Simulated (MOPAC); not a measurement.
# PM6-D3 run of GeH2S (SMILES [SH][GeH])

What is the vertical ionisation energy of GeH2S at PM6-D3? 

Program for the calculation: MOPAC 23.2.5.

5 further runs of the same task are left out: 1 that didn't finish, 4 set aside as unsound or not needed.

## Step 1: The system as given

GeH2S: 4 atoms, total charge 0, spin state singlet. As SMILES, `[SH][GeH]`. The shape was relaxed beforehand at PM6-D3.

Bond lengths: S1–Ge2 2.163 Å, S1–H3 1.349 Å, Ge2–H4 1.537 Å. Angles: S1–Ge2–H4 106.9°, Ge2–S1–H3 110.7°.

## Step 2: The harmonic vibrations at PM6-D3

geh2s.mop reads:

```
FORCE THERMO PM6-D3 THREADS=1 AUX(PRECISION=6)
job GeH2S

S     -0.457561 +1    -1.165506 +1     0.250542 +1
Ge    -0.813620 +1     0.726209 +1    -0.735645 +1
H      0.752081 +1    -1.172467 +1     0.848433 +1
H      0.430697 +1     1.596600 +1    -0.496857 +1
```

Launch:

```
$ mopac geh2s.mop
```

geh2s.out:

```text
MOPAC v23.2.5
PM6-D3 CALCULATION RESULTS
[...]
           Empirical Formula: H2 S Ge  =     4 atoms
      MOLECULAR POINT GROUP   :   Cs
[...]
 DIPOLE           X         Y         Z       TOTAL
 POINT-CHG.     1.913     1.050     0.000     2.183
 HYBRID        -1.440     1.851     0.000     2.346
 SUM            0.473     2.902     0.000     2.940
          GRADIENT NORM =   0.00362
[...]
          ZERO POINT ENERGY       9.872 KCAL/MOL
[...]
 FREQUENCY           350.33         S 1 -- Ge2         +54.5% (108.4%)     99.9%
[...]
 FREQUENCY           455.77         S 1 -- H 3         +65.6% ( 59.2%)      0.0%
[...]
 FREQUENCY           534.55         Ge2 -- H 4         +57.1% ( 80.2%)      3.2%
[...]
 FREQUENCY           681.77         S 1 -- H 3         +75.1% ( 78.5%)      1.6%
[...]
 FREQUENCY          2192.92         Ge2 -- H 4        +100.0% (100.0%)     99.9%
[...]
 FREQUENCY          2690.03         S 1 -- H 3         +99.9% (100.0%)    100.0%
[...]
   TEMP. (K)   PARTITION FUNCTION   H.O.F.    ENTHALPY  HEAT CAPACITY ENTROPY
                                   KCAL/MOL   CAL/MOLE    CAL/K/MOL  CAL/K/MOL
 298.00  VIB.     0.1549D+01                   589.1897     4.9651     2.8469
         ROT.     0.1632D+05                   888.2803     2.9808    22.2571
         INT.     0.2528D+05                  1477.4700     7.9459    25.1040
         TRA.     0.1065D+28                  1480.4672     4.9680    39.9081
         TOT.                       36.842    2957.9371    12.9139    65.0121
 200.00  VIB.     0.1163D+01                   186.5775     3.0854     1.2336
         ROT.     0.8974D+04                   596.1613     2.9808    21.0684
[...]
           FORCE CONSTANT IN CARTESIAN COORDINATES (Millidynes/A)
    ATOM   CHEMICAL       X               Y               Z
   NUMBER   SYMBOL  FORCE CONSTANT  FORCE CONSTANT  FORCE CONSTANT
      1       S        2.565384        3.939988        0.134079
      2      Ge        2.274953        2.734957        0.112180
      3       H        0.754780        3.643880        0.070038
      4       H        0.452351        2.546410        0.052213
[...]
 * JOB ENDED NORMALLY *
[...]
```

Run time: 0.1 s. Hardware: 1 thread of Arm Neoverse N1, shared host.

## Step 3: The doublet cation: a single-point energy at PM6-D3

run.mop reads:

```
UHF DOUBLET 1SCF DISP CHARGE=1 PM6-D3 THREADS=1 AUX(PRECISION=6)


S     -0.457561 1    -1.165506 1     0.250542 1
Ge    -0.813620 1     0.726209 1    -0.735645 1
H      0.752081 1    -1.172467 1     0.848433 1
H      0.430697 1     1.596600 1    -0.496857 1
```

Launch:

```
$ mopac run.mop
```

run.out:

```text
MOPAC v23.2.5
PM6-D3 CALCULATION RESULTS
[...]
           Empirical Formula: H2 S Ge  =     4 atoms
      MOLECULAR POINT GROUP   :   Cs
[...]
     SCF FIELD WAS ACHIEVED
[...]
                              SUM =        228.09680 KCAL/MOL = FINAL HEAT OF FORMATION
          TOTAL ENERGY            =       -272.28427 EV
          ELECTRONIC ENERGY       =       -529.08871 EV
          CORE-CORE REPULSION     =        256.80444 EV
          COSMO AREA              =        100.54 SQUARE ANGSTROMS
          COSMO VOLUME            =         88.94 CUBIC ANGSTROMS
          IONIZATION POTENTIAL    =         14.414834 EV
          ALPHA SOMO LUMO (EV)    =        -14.415 -6.986
          BETA  SOMO LUMO (EV)    =        -14.840 -8.106
          NO. OF ALPHA ELECTRONS  =          6
          NO. OF BETA  ELECTRONS  =          5
          MOLECULAR WEIGHT        =        106.6658         POINT GROUP:  Cs
[...]
                             CARTESIAN COORDINATES
   1    S       -0.457561000    -1.165506000     0.250542000
   2   Ge       -0.813620000     0.726209000    -0.735645000
   3    H        0.752081000    -1.172467000     0.848433000
   4    H        0.430697000     1.596600000    -0.496857000
           Empirical Formula: H2 S Ge  =     4 atoms
      MOLECULAR POINT GROUP   :   Cs
[...]
              NET ATOMIC CHARGES AND DIPOLE CONTRIBUTIONS
  ATOM NO.   TYPE          CHARGE      No. of ELECS.   s-Pop       p-Pop       d-Pop
    1          S          -0.298060        6.2981     1.91978     4.21579     0.16249
    2         Ge           1.035161        2.9648     1.46563     1.49921
    3          H           0.233185        0.7668     0.76682
    4          H           0.029714        0.9703     0.97029
 DIPOLE           X         Y         Z       TOTAL
 POINT-CHG.     0.780     3.484    -1.110     3.738
 HYBRID         0.355    -1.162     0.673     1.389
 SUM            1.135     2.322    -0.437     2.621
[...]
                    (S**2)  =    0.757050
[...]
 * JOB ENDED NORMALLY *
[...]
```

Wall time 0.04 s (1 thread of Arm Neoverse N1, shared host).

## Step 4: Summary of results

Level: PM6-D3.

| quantity | value |
| --- | --- |
| run 2, PM6-D3: heat of formation | 36.8 kcal/mol |
| run 2, PM6-D3: lowest harmonic wavenumber | 350 cm⁻¹ |
| run 2, PM6-D3: highest harmonic wavenumber | 2690 cm⁻¹ |
| run 2, PM6-D3: zero-point energy | 41.3 kJ/mol |
| doublet cation: total energy | -10.00626 Eh |
| doublet cation: HOMO energy (over α and β) | -14.41 eV |
| doublet cation: LUMO energy (over α and β) | -8.11 eV |
| doublet cation: dispersion energy | -1.28 kJ/mol |
| doublet cation: heat of formation | 228.1 kcal/mol |
| doublet cation: ⟨S²⟩ | 0.757 |
| vertical ionisation energy (to the doublet cation) | 8.294 eV |

What this shows: The vertical ionisation energy comes to 8.29 eV (191 kcal/mol). All 6 modes (run 2, PM6-D3) are real, so the shape is a minimum at this level.
